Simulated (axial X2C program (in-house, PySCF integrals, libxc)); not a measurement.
**All-electron X2C curves of DbLi⁺**

Aim: find the lowest determinant of DbLi⁺, scan the bond at several levels and fit the constants, once spin-free and once with spin–orbit coupling.

The runs use an in-house X2C program for linear molecules on PySCF integrals; all-electron X2C, Db dyall-cv3z, Li dyall-cv3z.

All values are calculated.

## Step 1: The job

task.json reads:

```json
{"zs": [105, 3], "q": 1, "bas": ["dyall-cv3z", "dyall-cv3z"], "levels": ["PBE0", "HF", "BP86"], "cc": true, "r0": 2.82, "thr": -1.0, "nmax": 90, "npts": 10, "nst": 2, "ntry": 6}
```

Keys: zs atomic numbers; q charge; bas basis sets; levels methods (HF also brings MP2); cc coupled cluster on or off; r0 starting distance in Å; thr threshold in hartree for freezing inner shells (an s shell follows its p shell); nmax most natural virtual spinors; npts points asked for on the curve; nst determinants followed; ntry starts of the search.

On the command line:

```
python so2c.py task.json out
```

Spin-free means the one-electron spin-free X2C Hamiltonian; two-component (2c) means X2C with spin–orbit coupling and atomic mean-field two-electron Coulomb and Gaunt terms. Basis: Db dyall-cv3z contracted to [15s16p12d9f4g], Li dyall-cv3z contracted to [7s8p2d]; Gaussian nuclei, density fitting. Masses: Db 268.000 u, Li 7.016 u.

Notation: σ, π±, δ± give the projection m of an orbital's angular momentum (0, ±1, ±2), α and β its spin, Λ and M_S the sums; ω is the projection of a spinor's total angular momentum and Ω the sum. Logs are in hartree.

The results follow Hamiltonian by Hamiltonian and level by level.

## Step 2: State search with PBE0

PBE0 moves the distance from 2.820 Å to 2.937 Å and compares determinants there.

Spin-free determinants:

| ΔE (eV) | state | open shells |
| --- | --- | --- |
| 0.00 | M_S = 3/2, Λ = 3 | beyond closed shells: σα, π+α, δ+α |
| 0.05 | M_S = 3/2, Λ = 0 | beyond closed shells: σα, π+α, π-α |
| 0.08 | M_S = 3/2, Λ = 0 | beyond closed shells: σα, δ+α, δ-α |
| 0.10 | M_S = 3/2, Λ = 1 | beyond closed shells: σα, π-α, δ+α |
| 0.18 | M_S = 3/2, Λ = 2 | beyond closed shells: π+α, π-α, δ+α |
| 0.54 | M_S = 3/2, Λ = 1 | beyond closed shells: π+α, δ+α, δ-α |
| 0.73 | M_S = 1/2, Λ = 2 | beyond closed shells: δ+α |

Two-component determinants:

| ΔE (eV) | state | open shells |
| --- | --- | --- |
| 0.00 | Ω = 3/2 | excess of +ω over −ω: ω = 3/2 |
| 0.46 | Ω = 1/2 | excess of +ω over −ω: ω = 1/2 |
| 0.72 | Ω = 1/2 | excess of +ω over −ω: 2 × ω = -1/2, ω = 3/2 |
| 0.80 | Ω = 3/2 | excess of +ω over −ω: ω = 1/2, ω = -3/2, ω = 5/2 |
| 0.84 | Ω = 5/2 | excess of +ω over −ω: 2 × ω = 1/2, ω = 3/2 |
| 1.05 | Ω = 5/2 | excess of +ω over −ω: ω = 5/2 |
| 1.28 | Ω = 7/2 | excess of +ω over −ω: ω = -1/2, ω = 3/2, ω = 5/2 |

## Step 3: PBE0, spin-free

State followed: M_S = 3/2, Λ = 3 (beyond closed shells: σα, π+α, δ+α). The scan is laid around 2.937 Å, a first estimate of the minimum, and this SCF restarts from the orbitals of the search.

The SCF at the reference distance of 2.937 Å:

```text
spin-free X2C-1e  PBE0
basis functions 263  fitting functions 1140  grid points 5084
iter        total energy     max residual
   1     -39529.049178160     7.30e-06
   2     -39529.049178162     1.11e-05
   3     -39529.049178164     1.59e-06
converged
one-electron -53477.53651333  Coulomb 14521.93530915  exact exchange -154.62801450  xc functional -475.57543155  nuclear repulsion 56.75547206
```

Along the bond, energies from the lowest point:

```csv
R (Å),E (eV),μ (D),HOMO (eV),LUMO (eV),iterations
2.761,0.0399,7.23,-9.74,-7.41,12
2.849,0.0104,7.61,-9.66,-7.31,12
2.937,0.0000,8.00,-9.57,-7.22,3
3.040,0.0063,8.46,-9.48,-7.12,12
3.143,0.0278,8.93,-9.40,-7.03,12
3.275,0.0698,9.54,-9.29,-6.92,12
```

Dipoles are positive if Li is the positive end and refer to the centre of mass.

Outer orbitals at the reference distance:

```json
{"symmetry": "φ+α", "occupied": "yes", "ε (eV)": "-31.49", "atomic character": "100% Db f"}
{"symmetry": "δ+α", "occupied": "yes", "ε (eV)": "-31.44", "atomic character": "100% Db f"}
{"symmetry": "π+α", "occupied": "yes", "ε (eV)": "-31.38", "atomic character": "100% Db f"}
{"symmetry": "φ-α", "occupied": "yes", "ε (eV)": "-31.35", "atomic character": "100% Db f"}
{"symmetry": "σα", "occupied": "yes", "ε (eV)": "-31.34", "atomic character": "100% Db f"}
{"symmetry": "δ-α", "occupied": "yes", "ε (eV)": "-31.32", "atomic character": "100% Db f"}
{"symmetry": "π-α", "occupied": "yes", "ε (eV)": "-31.31", "atomic character": "100% Db f"}
{"symmetry": "φ-β", "occupied": "yes", "ε (eV)": "-31.14", "atomic character": "100% Db f"}
{"symmetry": "φ+β", "occupied": "yes", "ε (eV)": "-31.14", "atomic character": "100% Db f"}
{"symmetry": "δ-β", "occupied": "yes", "ε (eV)": "-31.12", "atomic character": "100% Db f"}
{"symmetry": "δ+β", "occupied": "yes", "ε (eV)": "-31.12", "atomic character": "100% Db f"}
{"symmetry": "π+β", "occupied": "yes", "ε (eV)": "-31.05", "atomic character": "100% Db f"}
{"symmetry": "π-β", "occupied": "yes", "ε (eV)": "-31.05", "atomic character": "100% Db f"}
{"symmetry": "σβ", "occupied": "yes", "ε (eV)": "-31.01", "atomic character": "100% Db f"}
{"symmetry": "σα", "occupied": "yes", "ε (eV)": "-12.67", "atomic character": "71% Db s, 15% Li p, 10% Li s"}
{"symmetry": "σβ", "occupied": "yes", "ε (eV)": "-11.12", "atomic character": "69% Db s, 15% Li p, 12% Li s"}
{"symmetry": "σα", "occupied": "yes", "ε (eV)": "-9.90", "atomic character": "84% Db d, 4% Li s, 4% Li p"}
{"symmetry": "δ+α", "occupied": "yes", "ε (eV)": "-9.70", "atomic character": "100% Db d"}
{"symmetry": "π+α", "occupied": "yes", "ε (eV)": "-9.57", "atomic character": "94% Db d, 4% Li p, 2% Li d"}
{"symmetry": "π-α", "occupied": "no", "ε (eV)": "-7.22", "atomic character": "89% Db d, 7% Li p, 3% Li d"}
{"symmetry": "δ-α", "occupied": "no", "ε (eV)": "-7.06", "atomic character": "100% Db d"}
{"symmetry": "σβ", "occupied": "no", "ε (eV)": "-6.25", "atomic character": "52% Db d, 19% Li s, 19% Db p"}
{"symmetry": "σα", "occupied": "no", "ε (eV)": "-6.10", "atomic character": "51% Db p, 33% Li s, 11% Db d"}
```

PBE0 fields in the half plane through the axis: z from -2.4 to 5.1 Å across, distance from the axis 0.15 to 2.25 Å upwards; Db lies at z = 0 and Li at z = 2.937 Å; the ELF is damped to zero where the density is low.

log10 density (e/bohr³). Ten even steps from '0' (-6.16 ) to '9' (2.15 ):
```
22333344444333333222211000
23334444444444333332211100
23344445554444443333221100
33444555555544444333221110
33445556665555444443321110
34445566766555544444321110
34455677877655555665432110
34455678987655555776532110
```

ELF. Ten even steps from '0' (0.00 ) to '9' (1.00 ):
```
00001233332110000000000000
00012345443222222100000000
00123344443333454310000000
00122333333345675200000000
01222223332246872000000000
01222234543247850000000000
12232354444348820899700000
12333456664458812999940000
```

Re = 2.951 Å, ωe = 270.9 cm⁻¹, Be = 0.2831 cm⁻¹, De = 0.979 eV, μ = 8.06 D.

## Step 4: HF, spin-free

The SCF at the reference distance of 2.937 Å:

```text
spin-free X2C-1e  HF
basis functions 263  fitting functions 1140  grid points 5084
iter        total energy     max residual
   1     -39517.357790121     2.22e+00
   2     -39517.403365134     1.11e-02
   3     -39517.404462014     5.94e-03
   4     -39517.404839973     1.93e-03
   5     -39517.404994683     8.53e-04
   6     -39517.405079895     5.54e-04
   7     -39517.405105212     4.45e-04
   8     -39517.405131105     3.44e-04
   9     -39517.405154583     2.04e-04
  10     -39517.405171382     1.35e-04
  11     -39517.405174120     8.16e-05
  12     -39517.405175005     4.49e-05
  13     -39517.405175270     2.48e-05
  14     -39517.405175382     1.25e-05
  15     -39517.405175411     6.10e-06
  16     -39517.405175416     2.82e-06
  17     -39517.405175417     1.39e-06
converged
one-electron -53478.74009225  Coulomb 14523.24466443  exact exchange -618.66521966  xc functional 0.00000000  nuclear repulsion 56.75547206
```

Re = 3.021 Å, ωe = 261.8 cm⁻¹, Be = 0.2701 cm⁻¹, De = 1.02 eV, μ = 8.26 D.

## Step 5: BP86, spin-free

The SCF at the reference distance of 2.937 Å:

```text
spin-free X2C-1e  BP86
basis functions 263  fitting functions 1140  grid points 5084
iter        total energy     max residual
   1     -39534.270811397     8.78e-01
   2     -39534.276544675     1.29e-02
   3     -39534.275631040     1.10e-02
   4     -39534.277144666     8.44e-04
   5     -39534.277151545     4.25e-04
   6     -39534.277153319     1.45e-04
   7     -39534.277153439     3.09e-05
   8     -39534.277153446     1.18e-05
   9     -39534.277153450     3.15e-06
  10     -39534.277153450     2.12e-07
converged
one-electron -53476.14690835  Coulomb 14520.53642608  exact exchange 0.00000000  xc functional -635.42214324  nuclear repulsion 56.75547206
```

Re = 2.992 Å, ωe = 252.7 cm⁻¹, Be = 0.2753 cm⁻¹, De = 0.852 eV, μ = 8.42 D.

## Step 6: MP2 and beyond, spin-free

Correlated methods: 5 electrons correlated (frozen shells, counted by type: Db 6 s, 5 p, 3 d, 2 f; Li 1 s), 319 virtual spinors in MP2, 83 natural virtuals in coupled cluster.

Output of the correlated part at 2.937 Å:

```text
correlated 5  virtual 319  natural virtual 83  E(MP2) -0.068991088  MP2 remainder -0.001425727
iter   CCSD correlation   residual
   1     -0.076100037   1.00e-01
   2     -0.079939249   4.68e-02
   3     -0.080524366   1.64e-02
   4     -0.080684671   7.44e-03
   5     -0.080726275   3.92e-03
   6     -0.080755643   1.57e-03
   7     -0.080758416   6.03e-04
   8     -0.080759501   2.37e-04
   9     -0.080760159   8.19e-05
  10     -0.080760104   2.84e-05
  11     -0.080759938   1.09e-05
  12     -0.080759895   4.07e-06
  13     -0.080759869   1.60e-06
  14     -0.080759862   7.47e-07
(T) -0.003935084  T1 0.0386  D1 0.0695  max T2 0.082
```

T1 in the output is the amplitude norm over the root of the electron number; divide by √2 for the Lee–Taylor value.

MP2: Re = 2.984 Å, ωe = 275.2 cm⁻¹, Be = 0.2769 cm⁻¹, De = 0.970 eV.

CCSD: Re = 3.008 Å, ωe = 264.2 cm⁻¹, ωexe = 1.83 cm⁻¹, Be = 0.2725 cm⁻¹, De = 0.989 eV. T1 at Re = 0.029 (Lee–Taylor, the printed value over √2).

CCSD(T): Re = 3.010 Å, ωe = 263.8 cm⁻¹, ωexe = 1.85 cm⁻¹, Be = 0.2722 cm⁻¹, De = 0.982 eV. T1 at Re = 0.029 (Lee–Taylor, the printed value over √2).

## Step 7: A higher determinant, spin-free

State: M_S = 3/2, Λ = 0 (beyond closed shells: σα, π+α, π-α).

Output at the reference distance:

```text
spin-free X2C-1e  PBE0
basis functions 263  fitting functions 1140  grid points 5084
iter        total energy     max residual
   1     -39529.047502854     4.86e-06
   2     -39529.047502857     6.57e-06
   3     -39529.047502858     1.65e-06
converged
one-electron -53476.57088470  Coulomb 14520.96366353  exact exchange -154.62295413  xc functional -475.57279962  nuclear repulsion 56.75547206
```

```csv
R (Å),E above the lowest PBE0 point (eV)
2.761,0.040
2.849,0.036
2.937,0.046
3.040,0.070
3.143,0.106
3.275,0.161
```

Re = 2.828 Å, ωe = 274.1 cm⁻¹, Be = 0.3082 cm⁻¹, μ = 7.35 D. Te = 0.04 eV.

## Step 8: The spin-free curves together

Energy (eV) of the followed determinant, spin-free, from each level's lowest point:

| R (Å) | PBE0 | HF | MP2 | CCSD | CCSD(T) | BP86 |
| --- | --- | --- | --- | --- | --- | --- |
| 2.761 | 0.040 | 0.075 | 0.057 | 0.067 | 0.068 | 0.052 |
| 2.849 | 0.010 | 0.030 | 0.018 | 0.025 | 0.026 | 0.017 |
| 2.937 | 0.000 | 0.006 | 0.000 | 0.004 | 0.004 | 0.001 |
| 3.040 | 0.006 | 0.000 | 0.001 | 0.000 | 0.000 | 0.000 |
| 3.143 | 0.028 | 0.011 | 0.018 | 0.013 | 0.013 | 0.014 |
| 3.275 | 0.070 | 0.044 | 0.060 | 0.048 | 0.048 | 0.046 |

[end of part 1 of 2]

Time and hardware: 13 timed runs behind this (inputs of 2 atoms) needed 2.5 to 80 s of wall time each (median 9.3 s), on one thread (processor not recorded).
